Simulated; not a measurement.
# C4F: one candidate of a structure search, part 2 of 3

The task: take a trial cell of C4F to zero force and stress.

DFT PBE+D3(BJ), scalar-relativistic, plane waves, PAW. Earlier steps stand in the parts before.

**4. Rough relaxation on the coarse mesh**

Contents of input.yaml:

```yaml
crystal:
  lattice:
    - [0.0, 3.51042014, 4.72645611]
    - [2.08632078, 0.0, 4.72645611]
    - [2.08632078, 3.51042014, 0.0]
  atoms:
    - { symbol: C, position: [0.08275986, 0.72565808, 0.91724014] }
    - { symbol: C, position: [0.91724014, 0.27434192, 0.08275986] }
    - { symbol: C, position: [0.27434192, 0.91724014, 0.72565808] }
    - { symbol: C, position: [0.72565808, 0.08275986, 0.27434192] }
    - { symbol: F, position: [0.0, 0.0, 0.0] }
basis:
  ecutwfc: 420
kpoints:
  mp_grid: { grid: [6, 6, 6] }
hamiltonian:
  xc: pbe
  dispersion: d3bj
scf:
  occupations: { method: gaussian, width: 0.1 }
  lower_state_search: "off"
output:
  forces: true
  stress: true
  eigenvalues: true
relax:
  adjacent_minimum: "off"
  f_tol: 0.04
  max_steps: 70
  cell: { stress_tol: 0.4 }
```

On the command line:

```bash
$ dft run input.yaml --threads 1 --pin off --max-ram 2560MiB --backend cpu --events-out ev --progress --plain --runs-dir out
```

What it wrote:

```text
Warning: RAYON_NUM_THREADS=1 ignored (pool sized by the plan → 1); use --threads N
Engine: dft, x86_64-unknown-linux-gnu
Pseudopotentials: kind: paw
Pseudopotential: C, paw, valence charge 4, recommended cutoff 420 eV (normal), C.paw
Pseudopotential: F, paw, valence charge 7, recommended cutoff 420 eV (normal), F.paw
Functional definition: PBE
  parameter kappa = 0.804
  parameter beta = 0.06672455060314922
  exchange = pbe_x(kappa = kappa, mu = beta*pi^2/3)
  correlation = pbe_c(beta = beta)
Crystal: 5 atoms, lattice volume = 69.232 Å³
Basis set: ecut = 420 eV, 1339 PW (Γ), exchange–correlation on 80×72×60 points (8 copies of the dense FFT grid, shifted against one another)
Bands: 17, of which v1, the nominal top of the filled ones, is band 12 counted from 1 (11 counted from 0)
Symmetry: 8 space group operations
Space group: Fmmm (ITA 69), of the structure as read, at distance tolerance 4.1e-5 Å
k-points: 46 of 216
Non-local potential: C, projectors of the file, l = 0: 2, l = 1: 2, l = 2: 1
Non-local potential: F, projectors of the file, l = 0: 2, l = 1: 2, l = 2: 1
PAW form: soft (Blöchl's): semilocal exchange-correlation on the pseudo side does not see the compensation charge
PAW one-centre angular grid: C, 110 points (default); XC on 64 Gauss nodes
PAW one-centre angular grid: F, 110 points (default); XC on 64 Gauss nodes
Initial density: superposition of atomic densities (neutral atoms: chi_scale 0, normalization atom), corrected by the library's trained network
Initial wavefunctions: pseudopotential atomic-orbital guess
Functional: x = pbe(κ = 0.804, μ = 0.2195149727645171), c = pbe(β = 0.06672455060314922)
SCF iter   1: F=—  HF=-1770.398191 eV  |F-HF|=—  |Δ(HF+E_count)|=         —  Δρ=6.22e-2  dr2=1.73e0  ethr=1.77e-3  ⟨swp⟩=5.6  Hψ=4267  notcnv=0
preconditioner: auto → LDOS  [metal: Δε(μ)=0.020 eV  Ē_g=9.849 eV  σ=0.100 eV  W_gap=0.11  n_scr=16 (ndim 8)  ℏωp=18.4 eV  f_vac=0.104  D(μ)=3.54/eV (n_scr^D=28)  β→1.0]
SCF iter   2: F=—  HF=-1769.917723 eV  |F-HF|=—  |Δ(HF+E_count)|=   4.80e-1  Δρ=2.97e-2  dr2=3.49e-1  ethr=1.77e-3  ⟨swp⟩=2.7  Hψ=1955  notcnv=0  defer=24
SCF iter   3: F=—  HF=-1769.887712 eV  |F-HF|=—  |Δ(HF+E_count)|=   3.00e-2  Δρ=1.03e-2  dr2=4.70e-2  ethr=1.52e-3  ⟨swp⟩=3.0  Hψ=1502  notcnv=0  defer=24
SCF iter   4: F=—  HF=-1769.895512 eV  |F-HF|=—  |Δ(HF+E_count)|=   7.80e-3  Δρ=2.93e-3  dr2=3.87e-3  ethr=2.04e-4  ⟨swp⟩=2.0  Hψ=1541  notcnv=0  defer=25
SCF iter   5: F=—  HF=-1769.895048 eV  |F-HF|=—  |Δ(HF+E_count)|=   4.63e-4  Δρ=5.96e-4  dr2=3.11e-4  ethr=1.68e-5  ⟨swp⟩=2.5  Hψ=1339  notcnv=0  defer=23
SCF iter   6: F=—  HF=-1769.895016 eV  |F-HF|=—  |Δ(HF+E_count)|=   3.20e-5  Δρ=1.23e-4  dr2=1.37e-5  ethr=1.35e-6  ⟨swp⟩=2.1  Hψ=1173  notcnv=0  defer=23
SCF iter   7: F=—  HF=-1769.895018 eV  |F-HF|=—  |Δ(HF+E_count)|=   2.03e-6  Δρ=4.82e-5  dr2=1.59e-6  ethr=5.98e-8  ⟨swp⟩=2.1  Hψ=1154  notcnv=0  defer=23
SCF iter   8: F=-1769.895018 eV  HF=-1769.895018 eV  |F-HF|=3.03e-8  |Δ(HF+E_count)|=   2.73e-7  Δρ=8.62e-6  dr2=4.62e-8  ethr=4.35e-10  ⟨swp⟩=7.0  Hψ=3792  notcnv=0
SCF 1 converged in 8 iterations: F = -1769.895018 eV  dr2 = 4.62e-8
relax step   1: F+E_penalty+E_count = -1769.89501825 eV  Δ(F+E_penalty+E_count) = +0.000e0 eV  max|allowed force component| = 2.050e1 eV/Å  Δτ_max = 0.0000 Å  P = +83.987 GPa  Ω = 69.232 Å³  (8 SCF iters, dr2 threshold 1.00e-7 eV, accepted)
Crystal: 5 atoms, lattice volume = 67.457 Å³
Basis set: ecut = 420 eV, 1297 PW (Γ), exchange–correlation on 80×72×60 points (8 copies of the dense FFT grid, shifted against one another)
Initial density: handed on by an earlier stage of this run
Initial wavefunctions: those handed on with the density
SCF iter   1: F=—  HF=-1781.016964 eV  |F-HF|=—  |Δ(HF+E_count)|=         —  Δρ=4.66e-2  dr2=8.30e-1  ethr=3.10e-3  ⟨swp⟩=8.6  Hψ=5147  notcnv=0
preconditioner: auto → LDOS  [metal: Δε(μ)=0.056 eV  Ē_g=8.537 eV  σ=0.100 eV  W_gap=0.30  n_scr=12 (ndim 8)  ℏωp=18.6 eV  f_vac=0.052  D(μ)=2.77/eV (n_scr^D=26)  β→1.0]
SCF iter   2: F=—  HF=-1780.878266 eV  |F-HF|=—  |Δ(HF+E_count)|=   1.39e-1  Δρ=2.20e-2  dr2=3.84e-1  ethr=3.10e-3  ⟨swp⟩=2.7  Hψ=1774  notcnv=0  defer=32
SCF iter   3: F=—  HF=-1780.800115 eV  |F-HF|=—  |Δ(HF+E_count)|=   7.82e-2  Δρ=9.68e-3  dr2=3.64e-2  ethr=1.67e-3  ⟨swp⟩=2.0  Hψ=1285  notcnv=0  defer=32
SCF iter   4: F=—  HF=-1780.796897 eV  |F-HF|=—  |Δ(HF+E_count)|=   3.22e-3  Δρ=3.38e-3  dr2=3.99e-3  ethr=1.58e-4  ⟨swp⟩=2.1  Hψ=1635  notcnv=0  defer=32
SCF iter   5: F=—  HF=-1780.799104 eV  |F-HF|=—  |Δ(HF+E_count)|=   2.21e-3  Δρ=1.04e-3  dr2=6.04e-4  ethr=1.73e-5  ⟨swp⟩=2.0  Hψ=1203  notcnv=0  defer=32
SCF iter   6: F=—  HF=-1780.799023 eV  |F-HF|=—  |Δ(HF+E_count)|=   8.12e-5  Δρ=1.77e-4  dr2=1.56e-5  ethr=2.63e-6  ⟨swp⟩=2.5  Hψ=1295  notcnv=0  defer=32
SCF iter   7: F=—  HF=-1780.799023 eV  |F-HF|=—  |Δ(HF+E_count)|=   1.77e-7  Δρ=4.80e-5  dr2=1.38e-6  ethr=6.79e-8  ⟨swp⟩=2.1  Hψ=1256  notcnv=0  defer=32
SCF iter   8: F=-1780.799024 eV  HF=-1780.799024 eV  |F-HF|=1.04e-8  |Δ(HF+E_count)|=   7.48e-7  Δρ=6.64e-6  dr2=2.31e-8  ethr=2.17e-9  ⟨swp⟩=8.3  Hψ=3637  notcnv=0
SCF 2 converged in 8 iterations: F = -1780.799024 eV  dr2 = 2.31e-8
relax step   2: F+E_penalty+E_count = -1780.79902376 eV  Δ(F+E_penalty+E_count) = -1.090e1 eV  max|allowed force component| = 1.165e1 eV/Å  Δτ_max = 0.1323 Å  P = +43.725 GPa  Ω = 67.457 Å³  energy of the carried Pulay correction = +6.196e-3 eV  (8 SCF iters, dr2 threshold 5.00e-7 eV, accepted)
Crystal: 5 atoms, lattice volume = 70.409 Å³
Basis set: ecut = 420 eV, 1365 PW (Γ), exchange–correlation on 80×72×60 points (8 copies of the dense FFT grid, shifted against one another)
iter 1 solved again at ethr=2.43e-3 eV; its pass at ethr=3.10e-3 eV (dr2=5.59e-1 eV) is discarded
SCF iter   1: F=—  HF=-1787.180182 eV  |F-HF|=—  |Δ(HF+E_count)|=         —  Δρ=3.55e-2  dr2=5.57e-1  ethr=2.43e-3  ⟨swp⟩=1.0  Hψ=6249  notcnv=0
preconditioner: auto → LDOS  [metal: Δε(μ)=0.032 eV  Ē_g=10.167 eV  σ=0.100 eV  W_gap=0.18  n_scr=12 (ndim 8)  ℏωp=20.3 eV  f_vac=0.030  D(μ)=3.26/eV (n_scr^D=26)  β→1.0]
SCF iter   2: F=—  HF=-1787.045656 eV  |F-HF|=—  |Δ(HF+E_count)|=   1.35e-1  Δρ=1.42e-2  dr2=8.95e-2  ethr=2.42e-3  ⟨swp⟩=2.8  Hψ=1495  notcnv=0
SCF iter   3: F=—  HF=-1787.056066 eV  |F-HF|=—  |Δ(HF+E_count)|=   1.04e-2  Δρ=8.63e-3  dr2=3.18e-2  ethr=3.89e-4  ⟨swp⟩=2.6  Hψ=1522  notcnv=0  defer=37
SCF iter   4: F=—  HF=-1787.055093 eV  |F-HF|=—  |Δ(HF+E_count)|=   9.74e-4  Δρ=3.14e-3  dr2=6.40e-3  ethr=1.38e-4  ⟨swp⟩=2.2  Hψ=1239  notcnv=0  defer=41
SCF iter   5: F=—  HF=-1787.056107 eV  |F-HF|=—  |Δ(HF+E_count)|=   1.01e-3  Δρ=7.21e-4  dr2=2.35e-4  ethr=2.78e-5  ⟨swp⟩=2.1  Hψ=1055  notcnv=0  defer=41
SCF iter   6: F=—  HF=-1787.056163 eV  |F-HF|=—  |Δ(HF+E_count)|=   5.55e-5  Δρ=1.31e-4  dr2=1.22e-5  ethr=1.02e-6  ⟨swp⟩=2.0  Hψ=1213  notcnv=0  defer=41
SCF iter   7: F=-1787.056170 eV  HF=-1787.056170 eV  |F-HF|=1.56e-7  |Δ(HF+E_count)|=   7.00e-6  Δρ=2.20e-5  dr2=3.04e-7  ethr=2.17e-9  ⟨swp⟩=7.6  Hψ=4458  notcnv=0
SCF 3 converged in 7 iterations: F = -1787.056170 eV  dr2 = 3.04e-7
relax step   3: F+E_penalty+E_count = -1787.05617018 eV  Δ(F+E_penalty+E_count) = -6.257e0 eV  max|allowed force component| = 6.040e0 eV/Å  Δτ_max = 0.1207 Å  P = +16.585 GPa  Ω = 70.409 Å³  energy of the carried Pulay correction = -4.025e-3 eV  (7 SCF iters, dr2 threshold 5.00e-7 eV, accepted)
[... from here on, the SCF cycles and remarks between the steps are left out ...]
relax step   4: F+E_penalty+E_count = -1791.70503428 eV  Δ(F+E_penalty+E_count) = -4.649e0 eV  max|allowed force component| = 4.256e0 eV/Å  Δτ_max = 0.1791 Å  P = -2.266 GPa  Ω = 75.072 Å³  energy of the carried Pulay correction = -1.932e-2 eV  (8 SCF iters, dr2 threshold 5.00e-7 eV, accepted)
relax step   5: F+E_penalty+E_count = -1795.26564374 eV  Δ(F+E_penalty+E_count) = -3.561e0 eV  max|allowed force component| = 3.135e0 eV/Å  Δτ_max = 0.1948 Å  P = -6.759 GPa  Ω = 74.975 Å³  energy of the carried Pulay correction = -1.901e-2 eV  (9 SCF iters, dr2 threshold 5.00e-7 eV, accepted)
relax step   6: F+E_penalty+E_count = -1798.66199458 eV  Δ(F+E_penalty+E_count) = -3.396e0 eV  max|allowed force component| = 4.803e0 eV/Å  Δτ_max = 0.1955 Å  P = -4.955 GPa  Ω = 72.616 Å³  energy of the carried Pulay correction = -1.139e-2 eV  (7 SCF iters, dr2 threshold 5.00e-7 eV, accepted)
relax step   7: F+E_penalty+E_count = -1802.64342876 eV  Δ(F+E_penalty+E_count) = -3.981e0 eV  max|allowed force component| = 5.633e0 eV/Å  Δτ_max = 0.1952 Å  P = +9.727 GPa  Ω = 70.099 Å³  energy of the carried Pulay correction = -2.971e-3 eV  (8 SCF iters, dr2 threshold 5.00e-7 eV, accepted)
relax step   8: F+E_penalty+E_count = -1800.84473718 eV  Δ(F+E_penalty+E_count) = +1.799e0 eV  max|allowed force component| = 2.045e1 eV/Å  Δτ_max = 0.1947 Å  P = +43.036 GPa  Ω = 70.815 Å³  energy of the carried Pulay correction = -5.395e-3 eV  (8 SCF iters, dr2 threshold 5.00e-7 eV, rejected (line search))
relax step   9: F+E_penalty+E_count = -1803.53607532 eV  Δ(F+E_penalty+E_count) = -8.926e-1 eV  max|allowed force component| = 2.748e0 eV/Å  Δτ_max = 0.0327 Å  P = +6.739 GPa  Ω = 71.322 Å³  energy of the carried Pulay correction = -7.099e-3 eV  (9 SCF iters, accepted)
relax step  10: F+E_penalty+E_count = -1804.17497888 eV  Δ(F+E_penalty+E_count) = -6.389e-1 eV  max|allowed force component| = 6.731e-1 eV/Å  Δτ_max = 0.0554 Å  P = +8.098 GPa  Ω = 72.798 Å³  energy of the carried Pulay correction = -1.199e-2 eV  (6 SCF iters, dr2 threshold 5.00e-7 eV, accepted)
relax step  11: F+E_penalty+E_count = -1804.70983974 eV  Δ(F+E_penalty+E_count) = -5.349e-1 eV  max|allowed force component| = 7.485e-1 eV/Å  Δτ_max = 0.0659 Å  P = +7.424 GPa  Ω = 75.580 Å³  energy of the carried Pulay correction = -2.093e-2 eV  (6 SCF iters, dr2 threshold 5.00e-7 eV, accepted)
relax step  12: F+E_penalty+E_count = -1805.18041889 eV  Δ(F+E_penalty+E_count) = -4.706e-1 eV  max|allowed force component| = 9.997e-1 eV/Å  Δτ_max = 0.0631 Å  P = +1.199 GPa  Ω = 78.233 Å³  energy of the carried Pulay correction = -2.914e-2 eV  (6 SCF iters, dr2 threshold 5.00e-7 eV, accepted)
relax step  13: F+E_penalty+E_count = -1805.61481538 eV  Δ(F+E_penalty+E_count) = -4.344e-1 eV  max|allowed force component| = 6.427e-1 eV/Å  Δτ_max = 0.1563 Å  P = -1.174 GPa  Ω = 78.824 Å³  energy of the carried Pulay correction = -3.093e-2 eV  (7 SCF iters, dr2 threshold 5.00e-7 eV, accepted)
relax step  14: F+E_penalty+E_count = -1805.66814841 eV  Δ(F+E_penalty+E_count) = -5.333e-2 eV  max|allowed force component| = 3.629e-1 eV/Å  Δτ_max = 0.0464 Å  P = -0.286 GPa  Ω = 77.541 Å³  energy of the carried Pulay correction = -2.703e-2 eV  (7 SCF iters, dr2 threshold 5.00e-7 eV, accepted)
relax step  15: F+E_penalty+E_count = -1805.67850210 eV  Δ(F+E_penalty+E_count) = -1.035e-2 eV  max|allowed force component| = 2.070e-2 eV/Å  Δτ_max = 0.0192 Å  P = -0.262 GPa  Ω = 76.733 Å³  energy of the carried Pulay correction = -2.453e-2 eV  (6 SCF iters, dr2 threshold 5.00e-7 eV, accepted)
relax step  16: F+E_penalty+E_count = -1805.93667170 eV  Δ(F+E_penalty+E_count) = -2.582e-1 eV  max|allowed force component| = 1.216e-2 eV/Å  Δτ_max = 0.0000 Å  P = +2.729 GPa  Ω = 76.733 Å³  stress off target by 6.92e0 GPa  SCF on the basis re-selected at this cell (its energy is not comparable with the rows above)  (7 SCF iters)
relax step  17: F+E_penalty+E_count = -1805.94668395 eV  Δ(F+E_penalty+E_count) = -1.001e-2 eV  max|allowed force component| = 3.691e-2 eV/Å  Δτ_max = 0.0059 Å  P = -0.030 GPa  Ω = 77.740 Å³  energy of the carried Pulay correction = -2.827e-3 eV  (6 SCF iters, dr2 threshold 5.00e-7 eV, accepted)
relax step  18: F+E_penalty+E_count = -1805.94565760 eV  Δ(F+E_penalty+E_count) = +1.026e-3 eV  max|allowed force component| = 3.383e-2 eV/Å  Δτ_max = 0.0040 Å  P = -0.006 GPa  Ω = 78.745 Å³  energy of the carried Pulay correction = -6.316e-3 eV  (5 SCF iters, dr2 threshold 5.00e-7 eV, accepted)
iter 1 solved again at ethr=9.68e-8 eV; its pass at ethr=3.10e-3 eV (dr2=2.23e-5 eV) is discarded
SCF iter   1: F=—  HF=-1805.952116 eV  |F-HF|=—  |Δ(HF+E_count)|=         —  Δρ=2.15e-4  dr2=5.59e-6  ethr=9.68e-8  ⟨swp⟩=3.7  Hψ=6267  notcnv=0
preconditioner: auto → LDOS  [metal: Δε(μ)=0.030 eV  Ē_g=13.611 eV  σ=0.100 eV  W_gap=0.17  n_scr=12 (ndim 8)  ℏωp=20.1 eV  f_vac=0.237  D(μ)=2.97/eV (n_scr^D=26)  β→1.0]
SCF iter   2: F=—  HF=-1805.952241 eV  |F-HF|=—  |Δ(HF+E_count)|=   1.25e-4  Δρ=9.40e-5  dr2=4.27e-6  ethr=2.43e-8  ⟨swp⟩=2.0  Hψ=1309  notcnv=0
SCF iter   3: F=—  HF=-1805.952237 eV  |F-HF|=—  |Δ(HF+E_count)|=   4.80e-6  Δρ=2.42e-5  dr2=4.27e-7  ethr=1.86e-8  ⟨swp⟩=2.2  Hψ=949  notcnv=0
SCF iter   4: F=—  HF=-1805.952238 eV  |F-HF|=—  |Δ(HF+E_count)|=   1.13e-6  Δρ=1.35e-5  dr2=1.46e-7  ethr=1.85e-9  ⟨swp⟩=1.0  Hψ=782  notcnv=0
SCF iter   5: F=-1805.952238 eV  HF=-1805.952238 eV  |F-HF|=8.08e-10  |Δ(HF+E_count)|=  6.28e-10  Δρ=1.76e-6  dr2=1.97e-9  ethr=1.39e-11  ⟨swp⟩=4.3  Hψ=3235  notcnv=0
SCF 19 converged in 5 iterations: F = -1805.952238 eV  dr2 = 1.97e-9
relax step  19: F+E_penalty+E_count = -1805.95223767 eV  Δ(F+E_penalty+E_count) = -6.580e-3 eV  max|allowed force component| = 3.425e-2 eV/Å  Δτ_max = 0.0000 Å  P = +0.019 GPa  Ω = 78.745 Å³  stress off target by 3.94e-1 GPa  SCF on the basis re-selected at this cell (its energy is not comparable with the rows above)  (5 SCF iters)
basis re-selected at this cell: Δ(F+E_penalty+E_count) = -6.580e-3 eV, ΔP = +0.025 GPa vs the last step (what re-selecting the basis moved, of the pressure what is left beyond the Pulay correction that the steps carried, after the strain that the cell walked since its last selection, with what the two solves' SCF thresholds leave and, on support functions, any second-order correction that the steps lacked; it is no measure of the basis error at this ecutwfc). This SCF's stress stands 3.94e-1 GPa from its target on what of the cell is left free (relax.cell.stress_tol is 4.00e-1 GPa) and its largest allowed force component is 3.42e-2 eV/Å (relax.f_tol is 4.00e-2 eV/Å): within both
SCF converged after 5 iterations
Free energy (F): -1805.952238 eV
Harris-Foulkes:  -1805.952238 eV  (|F-HF|=8.08e-10)
Internal energy: -1805.937393 eV  (E = F + TS)
E sigma→0 (E₀):  -1805.944815 eV
Entropy (-TS):   -0.014845 eV (-2.969 meV/atom)
Fermi energy:    -0.293181 eV
--- Per-component energies (eV) ---
  E_band       = -181.292360
  E_kinetic    = 555.082904
  E_local      = -1596.878838  (includes V_loc(G=0)·N_el)
  E_nonlocal   = 185.714096
  E_hartree    = 548.637569
  E_xc         = -264.793670
  E_vxc        = -330.299393  (∫ρ·V_xc dr)
  E_paw        = -597.102724  (= ΣΔE_a)
  E_vpaw       = -92.188838  (= ΣTr[D̂ρ^β])
  E_aug_tail   = 0.002055  (compensation charges beyond the density's cutoff)
  E_ewald      = -636.171719
  E_disp       = -0.427065  (pairwise vdW)
  E_smearing   = -0.014845  (= −TS)
  E_closure    = -0.000000  (closes the sum)
  Σ components = -1805.952238   (vs F -1805.952238, Δ=0.00e0)
--- Forces (eV/Å), atoms counted from 1 ---
  atom   1  C     -0.03424915    -0.00000000    -0.00076647
  atom   2  C      0.03424915    -0.00000000     0.00076647
  atom   3  C     -0.03424915    -0.00000000     0.00076647
  atom   4  C      0.03424915     0.00000000    -0.00076647
  atom   5  F      0.00000000     0.00000000     0.00000000
  max |Σ_I F_I| component: 1.39e-17 eV/Å
--- Stress (GPa, compression-positive) ---
       -0.394257       0.000000       0.000000
        0.000000       0.302430       0.000000
        0.000000       0.000000       0.148961
  P = ⅓ Tr σ = 0.0190 GPa (0.190 kbar)
--- Band table (eV; the first three rows and the last of 46) ---
  k-point 0: bands = ["-20.2907", "-16.3094", "-13.2985", "-13.2902", "-9.2010", "-5.8477", "-4.5406", "-2.0943", "-1.2667", "-0.6608", "-0.6553", "-0.5998", "0.4862", "0.9621", "5.7942", "8.4922", "10.0914"]
  k-point 1: bands = ["-20.2838", "-16.2186", "-14.1284", "-12.4045", "-9.3857", "-5.6654", "-4.5082", "-2.2760", "-2.1770", "-1.2763", "-1.0164", "-0.2928", "1.3306", "2.4199", "6.1997", "8.7542", "10.0962"]
  k-point 2: bands = ["-20.2700", "-15.9456", "-14.8700", "-11.4998", "-9.8967", "-5.1639", "-4.3620", "-3.2866", "-2.9690", "-1.5936", "-1.3009", "-0.4216", "3.6336", "4.3235", "7.2991", "8.4191", "8.5294"]
  k-point 45: bands = ["-20.2530", "-16.4612", "-13.3040", "-13.1891", "-9.2189", "-5.0908", "-4.4900", "-2.7437", "-1.6244", "-1.5494", "-0.6862", "-0.2774", "0.2602", "1.7946", "7.7582", "7.8046", "8.4417"]
--- Relaxed structure (17 steps of the walk, 16 accepted, 2 SCFs on fresh bases) ---
  F+E_penalty+E_count = -1805.95223767 eV   max|allowed force component| = 3.425e-2 eV/Å   (the final SCF, on the basis selected at the relaxed cell)
  cell:  # Å, volume = 78.7451 Å³
    - [-5.1608014824153353e-17, 3.356148976401309, 4.580939495766297]
    - [2.560930151452886, -4.8965369205124754e-33, 4.580939495766297]
    - [2.560930151452886, 3.356148976401309, -2.2780466217463496e-17]
  atoms:
    - { symbol: C, position: [-0.11884860711084738, 0.6301807593918194, 1.1188486071108472] }
    - { symbol: C, position: [1.1188486071108477, 0.36981924060818017, -0.11884860711084777] }
    - { symbol: C, position: [0.36981924060818055, 1.1188486071108472, 0.6301807593918194] }
    - { symbol: C, position: [0.6301807593918196, -0.11884860711084771, 0.3698192406081803] }
    - { symbol: F, position: [1.8734217236645167e-18, -1.2861831040800664e-18, -1.873421723664516e-18] }
```

It took 80 s on 1 thread of Intel Xeon Platinum 8259CL at 2.50GHz (Skylake/Cascade Lake), shared host; peak memory 0.41 GiB.

The steps of the relaxation:

| step | E - E(step 1) (eV/cell) | largest force component (eV/Å) | pressure (GPa) | volume (Å³) |
| --- | --- | --- | --- | --- |
| 1 | 0.0000 | 20.4998 | 83.99 | 69.23 |
| 2 | -10.9040 | 11.6498 | 43.73 | 67.46 |
| 3 | -17.1612 | 6.0401 | 16.59 | 70.41 |
| 4 | -21.8100 | 4.2563 | -2.27 | 75.07 |
| 5 | -25.3706 | 3.1353 | -6.76 | 74.97 |
| 6 | -28.7670 | 4.8029 | -4.96 | 72.62 |
| 7 | -32.7484 | 5.6328 | 9.73 | 70.10 |
| 8 | -30.9497 | 20.4541 | 43.04 | 70.81 |
| 9 | -33.6411 | 2.7478 | 6.74 | 71.32 |
| 10 | -34.2800 | 0.6731 | 8.10 | 72.80 |
| 11 | -34.8148 | 0.7485 | 7.42 | 75.58 |
| 12 | -35.2854 | 0.9997 | 1.20 | 78.23 |
| 13 | -35.7198 | 0.6427 | -1.17 | 78.82 |
| 14 | -35.7731 | 0.3629 | -0.29 | 77.54 |
| 15 | -35.7835 | 0.0207 | -0.26 | 76.73 |
| 16 | -36.0417 | 0.0122 | 2.73 | 76.73 |
| 17 | -36.0517 | 0.0369 | -0.03 | 77.74 |
| 18 | -36.0506 | 0.0338 | -0.01 | 78.75 |
| 19 | -36.0572 | 0.0342 | 0.02 | 78.75 |

Step 1 is the start. Steps 16, 19 each repeat the geometry before them on a plane-wave basis chosen anew, so the energy can jump there without any move. Step 8 was tried and not accepted. The walk judges its steps with a correction for the finite basis (Pulay term) that this column leaves out, so accepted steps can climb here and lower ones be refused.

Lengths and angles in the start's conventional setting:

|  | before | after | change |
| --- | --- | --- | --- |
| a (Å) | 4.173 | 5.122 | +22.7 % |
| b (Å) | 7.021 | 6.712 | -4.4 % |
| c (Å) | 9.453 | 9.162 | -3.1 % |
| volume (Å³/atom) | 13.85 | 15.75 | +13.7 % |
| shortest distance (Å) | 1.173 | 1.280 | +9.1 % |
| space group (0.01 Å) | Fmmm | Fmmm | same |

Forces and stress were held to the start's 8 operations: a distortion of lower symmetry was not tested.

**5. Spin check on a coarse mesh**

Contents of input.yaml:

```yaml
crystal:
  lattice:
    - [0.0, 3.3561489764, 4.5809394958]
    - [2.5609301515, 0.0, 4.5809394958]
    - [2.5609301515, 3.3561489764, 0.0]
  atoms:
    - { symbol: C, position: [0.8811513929, 0.6301807594, 0.1188486071], spin: 1.0 }
    - { symbol: C, position: [0.1188486071, 0.3698192406, 0.8811513929], spin: 1.0 }
    - { symbol: C, position: [0.3698192406, 0.1188486071, 0.6301807594], spin: 1.0 }
    - { symbol: C, position: [0.6301807594, 0.8811513929, 0.3698192406], spin: 1.0 }
    - { symbol: F, position: [0.0, 0.0, 0.0], spin: 1.0 }
basis:
  ecutwfc: 420
kpoints:
  mp_grid: { grid: [6, 6, 6] }
hamiltonian:
  xc: pbe
  dispersion: d3bj
scf:
  occupations: { method: gaussian, width: 0.1 }
  lower_state_search: "off"
output:
  forces: true
  stress: true
  eigenvalues: true
  populations: true
magnetization:
  spin_polarized: true
```

On the command line:

```bash
$ dft run input.yaml --threads 1 --pin off --max-ram 2560MiB --backend cpu --events-out ev --progress --plain --runs-dir out
```

What it wrote (excerpt; [...] marks lines left out):

```text
[...]
SCF converged after 18 iterations
Magnetization: 0.5462 μB (11.7731 up, 11.2269 down)
Absolute magnetization: 0.5601 μB (∫|ρ↑−ρ↓|, with the PAW one-centre terms)
Spin contamination: 0.0101 ħ² per cell (⟨S²⟩ above its minimum at these occupations)
[...]
  k-point 0 ↑: bands = ["-20.7699", "-16.3069", "-13.2786", "-13.2664", "-9.1537", "-5.9909", "-4.5109", "-2.3869", "-1.5720", "-1.2719", "-0.6214", "-0.5663", "0.4497", "0.8324", "5.7725", "8.4828", "10.0867", "10.7530", "11.2878"]
[...]
--- Löwdin populations: 5 sites ---
  site symbol       q [e]    m [muB]
     0      C      3.8030     0.0546
     1      C      3.8030     0.0546
     2      C      3.8030     0.0546
     3      C      3.8030     0.0546
     4      F      7.4493     0.3252
  spilling = 0.014733 (of n_electrons = 23.000000)
```

Run time: 15 s. Hardware: 1 thread of Intel Xeon Platinum 8259CL at 2.50GHz (Skylake/Cascade Lake), shared host; peak memory 0.43 GiB.

By site:

```csv
atom,moment in the atom's sphere (μB),Löwdin electrons
C1,0.02,3.80
C2,0.02,3.80
C3,0.02,3.80
C4,0.02,3.80
F5,0.31,7.45
```

The Löwdin counts miss 0.34 of the 23 electrons, which the atomic orbitals do not span, so they are no charges.

The same cell is solved with trial moments on C and F. The largest site moment that stays is 0.31 μB and the cell's total 0.55 μB. The workflow keeps spin only above 0.25 μB on a site, so spin is kept from here on.

[end of part 2 of 3]
